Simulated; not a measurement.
# RbLaS2 (R-3m): melt, quench and glass

Aim: pack the atoms of RbLaS2 (R-3m) at random at 1.08 times the crystal's volume, melt them at 2200 K, quench, and relax to a glass.

All numbers below are computed with an electronic-structure code (DFT PBEsol, scalar-relativistic, plane waves, PAW).

### Step 1. The starting structure

The cell holds 16 atoms (La4Rb4S8): a = 8.010 Å, b = 8.010 Å, c = 8.010 Å, α = 90.00°, β = 90.00°, γ = 90.00°.

Coordinates:

```xyz
16
Lattice="8.0097 0.0000 0.0000 0.0000 8.0097 0.0000 0.0000 0.0000 8.0097" Properties=species:S:1:pos:R:3 pbc="T T T"
La    2.1326    1.7597    1.7706
La    0.9806    6.4668    2.9044
La    5.9514    4.8214    0.0867
La    3.7755    7.5309    2.7338
Rb    2.5622    6.7797    7.9561
Rb    4.6238    0.7842    6.1790
Rb    5.9602    2.2014    3.7277
Rb    6.8157    7.3574    4.8558
S     1.6550    4.0407    5.7060
S     1.9777    0.9712    4.4392
S     4.2482    5.4247    1.6347
S     5.2677    1.7437    0.7847
S     0.8163    4.4425    0.8341
S     0.2565    1.0342    0.4098
S     6.9161    3.0906    6.5565
S     3.8306    5.9127    4.9367
```

The host was relaxed before at PBEsol: a = 4.268 Å, b = 4.268 Å, c = 22.621 Å, α = 90.00°, β = 90.00°, γ = 120.00° (conventional cell), 29.738 Å³/atom.

### Step 2. Relaxing the overlaps of the random packing

input.yaml reads:

```yaml
crystal:
  lattice:
    - [8.009736482, 0.0, 0.0]
    - [0.0, 8.009736482, 0.0]
    - [0.0, 0.0, 8.009736482]
  atoms:
    - { symbol: La, position: [0.2662510236, 0.2196968449, 0.221049903] }
    - { symbol: La, position: [0.1224233409, 0.8073637635, 0.3626071457] }
    - { symbol: La, position: [0.7430179249, 0.6019383011, 0.0108295442] }
    - { symbol: La, position: [0.4713658582, 0.9402157329, 0.3413100001] }
    - { symbol: Rb, position: [0.3198810466, 0.846431409, 0.99330791] }
    - { symbol: Rb, position: [0.5772709986, 0.0979008236, 0.7714416976] }
    - { symbol: Rb, position: [0.744120911, 0.2748392273, 0.4654022458] }
    - { symbol: Rb, position: [0.8509319356, 0.9185592287, 0.606241498] }
    - { symbol: S, position: [0.206627361, 0.5044781756, 0.71238789] }
    - { symbol: S, position: [0.2469173564, 0.1212584237, 0.5542237372] }
    - { symbol: S, position: [0.5303763756, 0.6772602888, 0.2040832034] }
    - { symbol: S, position: [0.6576567877, 0.2176927994, 0.0979637974] }
    - { symbol: S, position: [0.1019176348, 0.5546315673, 0.1041360416] }
    - { symbol: S, position: [0.032019858, 0.1291225291, 0.05116318] }
    - { symbol: S, position: [0.8634581719, 0.3858594769, 0.8185656105] }
    - { symbol: S, position: [0.4782409758, 0.738194344, 0.6163362993] }
basis:
  ecutwfc: 420
kpoints:
  mp_grid: { grid: [1, 1, 1] }
hamiltonian:
  xc: pbesol
scf:
  occupations: { method: gaussian, width: 0.1 }
  convergence: { dr2_threshold: 0.0001 }
output:
  forces: true
  stress: false
  eigenvalues: true
relax:
  adjacent_minimum: "off"
  f_tol: 0.3
  max_steps: 10
```

Command:

```bash
$ dft run input.yaml --threads 8 --pin off --max-ram 14336MiB --backend cpu --events-out ev --progress --plain --runs-dir out
```

The program printed:

```text
Warning: scf.convergence.dr2_threshold = 1e-4 eV is looser than this run's default, which is 1e-7 eV or tighter. The error in the forces grows as the threshold's square root, so leave the key out unless less accurate forces are enough
Warning: RAYON_NUM_THREADS=8 ignored (pool sized by the plan → 8); use --threads N
Engine: dft, aarch64-unknown-linux-gnu
Pseudopotentials: kind: paw
Pseudopotential: La, paw, valence charge 11, recommended cutoff 420 eV (normal), La.paw
Pseudopotential: Rb, paw, valence charge 9, recommended cutoff 420 eV (normal), Rb.paw
Pseudopotential: S, paw, valence charge 6, recommended cutoff 420 eV (normal), S.paw
Functional definition: PBEsol
  exchange = pbesol_x
  correlation = pbesol_c
Crystal: 16 atoms, lattice volume = 513.872 Å³
Basis set: ecut = 420 eV, 10059 PW (Γ), exchange–correlation on 108×108×108 points (8 copies of the dense FFT grid, shifted against one another)
Bands: 80, of which v1, the nominal top of the filled ones, is band 64 counted from 1 (63 counted from 0)
Symmetry: 1 space group operations
Space group: P1 (ITA 1), of the structure as read, at distance tolerance 8.0e-5 Å
k-points: 1
Non-local potential: La, projectors of the file, l = 0: 3, l = 1: 2, l = 2: 2, l = 3: 3
Non-local potential: Rb, projectors of the file, l = 0: 3, l = 1: 2, l = 2: 2
Non-local potential: S, projectors of the file, l = 0: 2, l = 1: 2, l = 2: 2
PAW form: soft (Blöchl's): semilocal exchange-correlation on the pseudo side does not see the compensation charge
PAW frozen core: La, regenerated for the run's functional, and the local potential with it (the file was generated under x = pbe(κ = 0.804, μ = 0.2195149727645171), c = pbe(β = 0.06672455060314922))
PAW frozen core: Rb, regenerated for the run's functional, and the local potential with it (the file was generated under x = pbe(κ = 0.804, μ = 0.2195149727645171), c = pbe(β = 0.06672455060314922))
PAW frozen core: S, regenerated for the run's functional, and the local potential with it (the file was generated under x = pbe(κ = 0.804, μ = 0.2195149727645171), c = pbe(β = 0.06672455060314922))
PAW one-centre angular grid: La, 590 points (default); XC on 64 Gauss nodes
PAW one-centre angular grid: Rb, 110 points (default); XC on 64 Gauss nodes
PAW one-centre angular grid: S, 110 points (default); XC on 64 Gauss nodes
Initial density: superposition of atomic densities (neutral atoms: chi_scale 0, normalization atom), corrected by the library's trained network
Initial wavefunctions: pseudopotential atomic-orbital guess
Functional: x = pbesol(κ = 0.804, μ = 0.12345679012345678), c = pbesol(β = 0.046)
SCF iter   1: F=—  HF=-44599.563724 eV  |F-HF|=—  |Δ(HF+E_count)|=         —  Δρ=1.00e-2  dr2=1.46e0  ethr=1.77e-3  ⟨swp⟩=10.0  Hψ=475  notcnv=0
preconditioner: auto → LDOS  [insulator: Δε(μ)=0.167 eV  Ē_g=9.898 eV  σ=0.100 eV  W_gap=0.76  n_scr=80 (ndim 8)  ℏωp=17.3 eV  f_vac=0.049  D(μ)=11.28/eV (n_scr^D=80)  ε∞_Penn≈4.1  β→1.0]
SCF iter   2: F=—  HF=-44599.549662 eV  |F-HF|=—  |Δ(HF+E_count)|=   1.41e-2  Δρ=1.07e-2  dr2=1.20e0  ethr=1.14e-3  ⟨swp⟩=3.0  Hψ=155  notcnv=0  defer=7
SCF iter   3: F=—  HF=-44599.396649 eV  |F-HF|=—  |Δ(HF+E_count)|=   1.53e-1  Δρ=2.47e-3  dr2=5.93e-2  ethr=9.41e-4  ⟨swp⟩=3.0  Hψ=88  notcnv=0  defer=7
SCF iter   4: F=—  HF=-44599.395967 eV  |F-HF|=—  |Δ(HF+E_count)|=   6.81e-4  Δρ=1.76e-3  dr2=4.73e-2  ethr=4.63e-5  ⟨swp⟩=2.0  Hψ=108  notcnv=0  defer=7
SCF iter   5: F=—  HF=-44599.393216 eV  |F-HF|=—  |Δ(HF+E_count)|=   2.75e-3  Δρ=8.12e-4  dr2=8.68e-3  ethr=3.70e-5  ⟨swp⟩=2.0  Hψ=74  notcnv=0  defer=7
SCF iter   6: F=—  HF=-44599.392326 eV  |F-HF|=—  |Δ(HF+E_count)|=   8.90e-4  Δρ=5.11e-4  dr2=4.16e-3  ethr=6.78e-6  ⟨swp⟩=2.0  Hψ=83  notcnv=0  defer=7
SCF iter   7: F=—  HF=-44599.391765 eV  |F-HF|=—  |Δ(HF+E_count)|=   5.60e-4  Δρ=3.00e-4  dr2=1.03e-3  ethr=3.25e-6  ⟨swp⟩=2.0  Hψ=97  notcnv=0  defer=7
SCF iter   8: F=—  HF=-44599.391598 eV  |F-HF|=—  |Δ(HF+E_count)|=   1.67e-4  Δρ=1.46e-4  dr2=2.93e-4  ethr=8.03e-7  ⟨swp⟩=2.0  Hψ=97  notcnv=0  defer=7
SCF iter   9: F=-44599.391536 eV  HF=-44599.391583 eV  |F-HF|=4.71e-5  |Δ(HF+E_count)|=   1.45e-5  Δρ=7.06e-5  dr2=6.46e-5  ethr=7.81e-8  ⟨swp⟩=15.0  Hψ=468  notcnv=0
SCF 1 converged in 9 iterations: F = -44599.391536 eV  dr2 = 6.46e-5
relax step   1: F+E_penalty+E_count = -44599.39153623 eV  Δ(F+E_penalty+E_count) = +0.000e0 eV  max|allowed force component| = 4.111e0 eV/Å  Δτ_max = 0.0000 Å  (9 SCF iters, accepted)
[... 13 lines left out ...]
relax step   2: F+E_penalty+E_count = -44603.16193732 eV  Δ(F+E_penalty+E_count) = -3.770e0 eV  max|allowed force component| = 2.681e0 eV/Å  Δτ_max = 0.1950 Å  (8 SCF iters, accepted)
[... 20 lines left out ...]
relax step   4: F+E_penalty+E_count = -44608.32237758 eV  Δ(F+E_penalty+E_count) = -1.967e0 eV  max|allowed force component| = 1.072e0 eV/Å  Δτ_max = 0.1944 Å  (6 SCF iters, accepted)
[... 1 line left out ...]
relax step   6: F+E_penalty+E_count = -44610.79625332 eV  Δ(F+E_penalty+E_count) = -9.368e-1 eV  max|allowed force component| = 7.627e-1 eV/Å  Δτ_max = 0.1951 Å  (6 SCF iters, accepted)
[... 1 line left out ...]
relax step   8: F+E_penalty+E_count = -44612.13042352 eV  Δ(F+E_penalty+E_count) = -5.662e-1 eV  max|allowed force component| = 4.847e-1 eV/Å  Δτ_max = 0.1953 Å  (6 SCF iters, accepted)
[... 16 lines left out ...]
relax step  10: F+E_penalty+E_count = -44612.79618391 eV  Δ(F+E_penalty+E_count) = -2.825e-1 eV  max|allowed force component| = 5.596e-1 eV/Å  Δτ_max = 0.2000 Å  (5 SCF iters, accepted)
Step failed. What follows is not a result of the run: it is the report of the last solve that finished, which converged after 5 SCF iterations.
Free energy (F): -44612.796184 eV
Harris-Foulkes:  -44612.796200 eV  (|F-HF|=1.58e-5)
Internal energy: -44612.796175 eV  (E = F + TS)
E sigma→0 (E₀):  -44612.796180 eV
Entropy (-TS):   -0.000009 eV (-0.001 meV/atom)
Fermi energy:    7.034333 eV
--- Per-component energies (eV) ---
  E_band       = -646.522717
  E_kinetic    = 2398.869552
  E_local      = -5331.957766  (includes V_loc(G=0)·N_el)
  E_nonlocal   = 1322.063492
  E_hartree    = 1628.936650
  E_xc         = -1842.269984
  E_vxc        = -1836.649881  (∫ρ·V_xc dr)
  E_paw        = -36269.121797  (= ΣΔE_a)
  E_vpaw       = -456.696506  (= ΣTr[D̂ρ^β])
  E_aug_tail   = 0.000008  (compensation charges beyond the density's cutoff)
  E_ewald      = -6520.984644
  E_core_change = 1.668315  (= ΣΔE_core)
  E_smearing   = -0.000009  (= −TS)
  E_closure    = -0.000000  (closes the sum)
  Σ components = -44612.796184   (vs F -44612.796184, Δ=0.00e0)
--- Forces (eV/Å), atoms counted from 1 ---
  atom   1  La    -0.06753062     0.08049856     0.02034871
  atom   2  La    -0.16615258    -0.03851018    -0.04432369
  atom   3  La     0.03143107    -0.04805356    -0.13517529
  atom   4  La    -0.21916478    -0.08154059     0.01897882
  atom   5  Rb     0.00836299    -0.16779633    -0.06702749
  atom   6  Rb    -0.09487691    -0.00986333    -0.00352062
  atom   7  Rb    -0.21647222     0.15783149     0.16060638
  atom   8  Rb    -0.03297411     0.20709564     0.13282037
  atom   9  S     -0.18750122    -0.09977715    -0.14589703
  atom  10  S      0.09160579    -0.14581888    -0.04787371
  atom  11  S     -0.09318048    -0.00006976     0.02272306
  atom  12  S      0.00498883    -0.09068800     0.03499097
  atom  13  S     -0.01802582    -0.00620695    -0.05150271
  atom  14  S      0.10434266     0.08211436    -0.17846544
  atom  15  S      0.29476582     0.10595411    -0.03745659
  atom  16  S      0.55958672     0.05777499     0.31894163
  max |Σ_I F_I| component: 2.94e-3 eV/Å
--- Band table (eV) ---
[... 1 line left out ...]
End of that report.
Error: geometry relaxation did not converge after 10 steps: max|allowed force component| = 5.60e-1 eV/Å (threshold 3.0e-1). Raise `relax.max_steps` over both its present limit and 10, loosen `relax.f_tol`, or start from a geometry closer to equilibrium. Where this run's directory can be resumed (`checkpoint.write`), a resume goes on for up to `relax.max_steps` more
```

Run time: 17 s. Hardware: 8 threads of Arm Neoverse V2, shared host; peak memory 0.56 GiB.

Step by step:

```
step  energy from step 1 (eV/cell)  largest force component (eV/Å)
   1                        0.0000                          4.1110
   2                       -3.7704                          2.6809
   3                       -6.9634                          1.3537
   4                       -8.9308                          1.0716
   5                      -10.4679                          1.0690
   6                      -11.4047                          0.7627
   7                      -12.1727                          0.5917
   8                      -12.7389                          0.4847
   9                      -13.1222                          0.5360
  10                      -13.4046                          0.5596
```

Step 1 is the start. After 10 steps the program gave up without meeting its thresholds.

Largest move: Rb8, 1.28 Å.

### Step 3. The hot run at 2200 K

input.yaml reads:

```yaml
crystal:
  lattice:
    - [8.009736482, 0.0, 0.0]
    - [0.0, 8.009736482, 0.0]
    - [0.0, 0.0, 8.009736482]
  atoms:
    - { symbol: La, position: [0.262385536, 0.2974328813, 0.2081958631] }
    - { symbol: La, position: [0.1331283498, 0.8205434742, 0.3660945659] }
    - { symbol: La, position: [0.7317060946, 0.5099080362, -0.0003060026] }
    - { symbol: La, position: [0.5779093994, 0.9096325474, 0.350419768] }
    - { symbol: Rb, position: [0.2727599098, 0.7744901488, 0.9170141885] }
    - { symbol: Rb, position: [0.5123957585, 0.1631962553, 0.7592668016] }
    - { symbol: Rb, position: [0.7845999696, 0.4045771053, 0.4260912962] }
    - { symbol: Rb, position: [0.9118336185, 0.9351154082, 0.75350419] }
    - { symbol: S, position: [0.0973241756, 0.5532120826, 0.6394156676] }
    - { symbol: S, position: [0.2754056897, 0.1119859563, 0.4852982378] }
    - { symbol: S, position: [0.4784310955, 0.6164704683, 0.2115080819] }
    - { symbol: S, position: [0.5975090455, 0.2109300354, 0.1250711559] }
    - { symbol: S, position: [0.0224575428, 0.551547858, 0.1584140755] }
    - { symbol: S, position: [0.06168967, 0.0374569127, 0.1212687836] }
    - { symbol: S, position: [0.9482172125, 0.374761268, 0.7623052286] }
    - { symbol: S, position: [0.5447245374, 0.7641824439, 0.6474878433] }
basis:
  ecutwfc: 420
kpoints:
  mp_grid: { grid: [1, 1, 1] }
hamiltonian:
  xc: pbesol
scf:
  occupations: { method: gaussian, width: 0.1 }
  convergence: { dr2_threshold: 1.0e-06 }
output:
  forces: true
  stress: true
  eigenvalues: true
md:
  timestep: 3.0
  n_steps: 240
  ensemble: nvt_langevin
  friction: 0.04
  temperature: 2200
  initial_velocities: maxwell_boltzmann
  seed: 975962
```

Command:

```bash
$ dft run input.yaml --threads 8 --pin off --max-ram 14336MiB --backend cpu --events-out ev --progress --plain --runs-dir out
```

The program printed, cut to the lines that bear on the results:

```text
Warning: md: disabling space-group detection — thermal motion breaks the input geometry's symmetry, so no spatial operation reduces the k-mesh or symmetrises the density; time reversal is kept, so that k and −k are solved as one point where they differ and the mesh holds both, and exact [...]
Warning: scf.convergence.dr2_threshold = 1e-6 eV is looser than this run's default, which is 1e-7 eV or tighter. The error in the forces grows as the threshold's square root, so leave the key out unless less accurate forces are enough
Warning: output.stress: scf.convergence.dr2_threshold = 1e-6 eV is looser than the 1.6e-9 eV advised for a printed stress (1e-10 eV for each atom of the cell: 16). What an SCF threshold leaves in a stress goes as its square root, and in the free energy as the threshold itself, and one [...]
Warning: RAYON_NUM_THREADS=8 ignored (pool sized by the plan → 8); use --threads N
[...]
SCF iter   1: F=—  HF=-44613.028754 eV  |F-HF|=—  |Δ(HF+E_count)|=         —  Δρ=7.32e-3  dr2=1.12e0  ethr=1.77e-3  ⟨swp⟩=8.0  Hψ=368  notcnv=0
[...]
md step     0: t =     0.00 fs  T =  2062.5 K  F+E_penalty+E_count = -44612.79622463 eV  E_kin = 4.265580 eV  P_inst = 1.5250 GPa  (9 SCF iters)
[...]
md step     9: t =    27.00 fs  T =  1523.6 K  F+E_penalty+E_count = -44611.52197007 eV  E_kin = 3.151028 eV  P_inst = 0.8957 GPa  (6 SCF iters)
[...]
md step    18: t =    54.00 fs  T =  1744.9 K  F+E_penalty+E_count = -44610.28476257 eV  E_kin = 3.608785 eV  P_inst = 1.2958 GPa  (11 SCF iters)
[...]
md step    27: t =    81.00 fs  T =  2303.7 K  F+E_penalty+E_count = -44609.80857706 eV  E_kin = 4.764378 eV  P_inst = 3.3450 GPa  (7 SCF iters)
[...]
md step    34: t =   102.00 fs  T =  2340.3 K  F+E_penalty+E_count = -44610.57783267 eV  E_kin = 4.840085 eV  P_inst = 5.4068 GPa  (5 SCF iters)
md step    35: t =   105.00 fs  T =  2120.6 K  F+E_penalty+E_count = -44610.59968766 eV  E_kin = 4.385723 eV  P_inst = 5.5739 GPa  (5 SCF iters)
```

### Step 4. More of the same log: melt, thermostat set to 2200 K

Output, continued, cut to the lines that bear on the results:

```text
md step    36: t =   108.00 fs  T =  1832.3 K  F+E_penalty+E_count = -44610.55014701 eV  E_kin = 3.789454 eV  P_inst = 5.7653 GPa  (5 SCF iters)
[...]
md step    66: t =   198.00 fs  T =  1544.5 K  F+E_penalty+E_count = -44609.29307138 eV  E_kin = 3.194339 eV  P_inst = 5.1170 GPa  (5 SCF iters)
[...]
md step    96: t =   288.00 fs  T =  1606.7 K  F+E_penalty+E_count = -44608.55913051 eV  E_kin = 3.322915 eV  P_inst = 1.6307 GPa  (9 SCF iters)
[...]
md step   126: t =   378.00 fs  T =  2445.4 K  F+E_penalty+E_count = -44609.74423395 eV  E_kin = 5.057542 eV  P_inst = 4.1006 GPa  (5 SCF iters)
[...]
md step   154: t =   462.00 fs  T =  2903.6 K  F+E_penalty+E_count = -44610.01451252 eV  E_kin = 6.005183 eV  P_inst = 2.3905 GPa  (6 SCF iters)
md step   155: t =   465.00 fs  T =  2785.4 K  F+E_penalty+E_count = -44610.00169513 eV  E_kin = 5.760684 eV  P_inst = 2.2685 GPa  (5 SCF iters)
```

### Step 5. The output, continued: melt, thermostat set to 2200 K

Output, continued, cut to the lines that bear on the results:

```text
md step   156: t =   468.00 fs  T =  2725.3 K  F+E_penalty+E_count = -44610.00836219 eV  E_kin = 5.636391 eV  P_inst = 2.2248 GPa  (5 SCF iters)
[...]
md step   177: t =   531.00 fs  T =  2372.9 K  F+E_penalty+E_count = -44612.10744365 eV  E_kin = 4.907572 eV  P_inst = 5.3915 GPa  (5 SCF iters)
[...]
md step   198: t =   594.00 fs  T =  2115.0 K  F+E_penalty+E_count = -44612.55418596 eV  E_kin = 4.374200 eV  P_inst = 3.1652 GPa  (5 SCF iters)
[...]
  atom   7  Rb     0.70479596    -0.02740782     1.48048114
  atom   8  Rb    -0.14993028    -0.20842401    -0.29403758
[...]
--- Stress (GPa, compression-positive) ---
        3.084877       0.136130       3.770324
        0.136130       4.625576       0.986376
        3.770324       0.986376       3.223640
  P = ⅓ Tr σ = 3.6447 GPa (36.447 kbar)
--- Band table (eV) ---
[...]
--- MD trajectory: 240 steps, t = 0.0 → 720.0 fs ---
  final state: T = 2552.0 K   F+E_penalty+E_count = -44611.72104708 eV   E_kin = 5.277984 eV
```

Wall time 3.4 min (8 threads of Arm Neoverse V2, shared host); peak memory 0.6 GiB.

### Step 6. Frames and traces

The trajectory, every 18 steps (energies from step 0); msd is the mean square displacement from the start, the centre of mass held:

```csv
time (fs),T (K),potential energy change (meV/atom),pressure (GPa),msd S (Å²),msd Rb (Å²),msd La (Å²)
0.0,2062,0.0,1.5,0.000,0.000,0.000
54.0,1745,157.0,1.3,0.130,0.082,0.049
108.0,1832,140.4,5.8,0.277,0.180,0.076
162.0,2578,200.5,4.1,0.522,0.215,0.135
216.0,2246,284.1,5.7,0.574,0.359,0.139
270.0,3255,262.1,1.4,0.371,0.524,0.107
324.0,2026,253.5,3.2,0.548,0.454,0.134
378.0,2445,190.7,4.1,0.834,0.445,0.225
432.0,1782,139.7,3.9,1.176,0.592,0.210
486.0,2781,120.2,2.9,1.341,0.857,0.248
540.0,2572,24.1,5.3,1.189,1.178,0.197
594.0,2115,15.1,3.2,1.167,1.304,0.311
648.0,3041,7.1,3.7,1.194,1.511,0.469
702.0,2375,22.8,3.7,1.271,1.279,0.443
720.0,2552,67.2,4.7,1.492,1.248,0.428
```

time (fs), T (K) and a bar:
```
      0.0       2062 ############
     30.0       1476 #
     63.0       1440 
     93.0       2319 #################
    126.0       2501 ####################
    156.0       2841 ###########################
    189.0       2196 ##############
    219.0       2335 #################
    249.0       1896 #########
    282.0       1900 #########
    312.0       1930 #########
    345.0       2538 #####################
    375.0       2215 ###############
    408.0       2840 ###########################
    438.0       2389 ##################
    471.0       2521 #####################
    501.0       3011 ##############################
    531.0       2373 ##################
    564.0       2281 ################
    594.0       2115 #############
    627.0       1897 #########
    657.0       2859 ###########################
    690.0       2241 ###############
    720.0       2552 #####################
```

Bonds that form or break, judged by distance (formed within 1.15 times the sum of covalent radii and held on average over 12 fs, broken when stretched by half; pairs already stretched at the start don't count as bonds):

```
time (fs)    bond   event
     87.0  S9–S15  breaks
```

Pair distribution over the second half of the run:

| r (Å) | g S–S | g La–S | g Rb–S |
| --- | --- | --- | --- |
| 0.68 | 0.00 | 0.00 | 0.00 |
| 0.84 | 0.00 | 0.00 | 0.00 |
| 1.00 | 0.00 | 0.00 | 0.00 |
| 1.16 | 0.00 | 0.00 | 0.00 |
| 1.32 | 0.00 | 0.00 | 0.00 |
| 1.48 | 0.00 | 0.00 | 0.00 |
| 1.64 | 0.00 | 0.00 | 0.00 |
| 1.80 | 0.00 | 0.00 | 0.00 |
| 1.96 | 0.00 | 0.00 | 0.00 |
| 2.12 | 0.00 | 0.00 | 0.00 |
| 2.28 | 0.00 | 0.21 | 0.00 |
| 2.44 | 0.00 | 2.21 | 0.02 |
| 2.60 | 0.02 | 4.12 | 0.50 |
| 2.76 | 0.27 | 5.41 | 1.11 |
| 2.92 | 0.54 | 3.60 | 2.39 |
| 3.08 | 1.19 | 1.83 | 2.16 |
| 3.24 | 1.17 | 1.20 | 1.96 |
| 3.40 | 1.29 | 0.94 | 2.07 |
| 3.56 | 1.46 | 0.56 | 1.11 |
| 3.72 | 1.30 | 0.28 | 0.91 |
| 3.88 | 1.54 | 0.24 | 0.92 |

First peaks of g(r) (not always the tallest), and, where a minimum follows, the mean number of second-named atoms round a first-named one up to the next minimum:

```
pair  peak (Å)  height  minimum (Å)  neighbours
 S–S      3.48     1.5            -           -
La–S      2.76     5.4            -           -
Rb–S      3.00     2.5            -           -
```

[end of part 1 of 4]
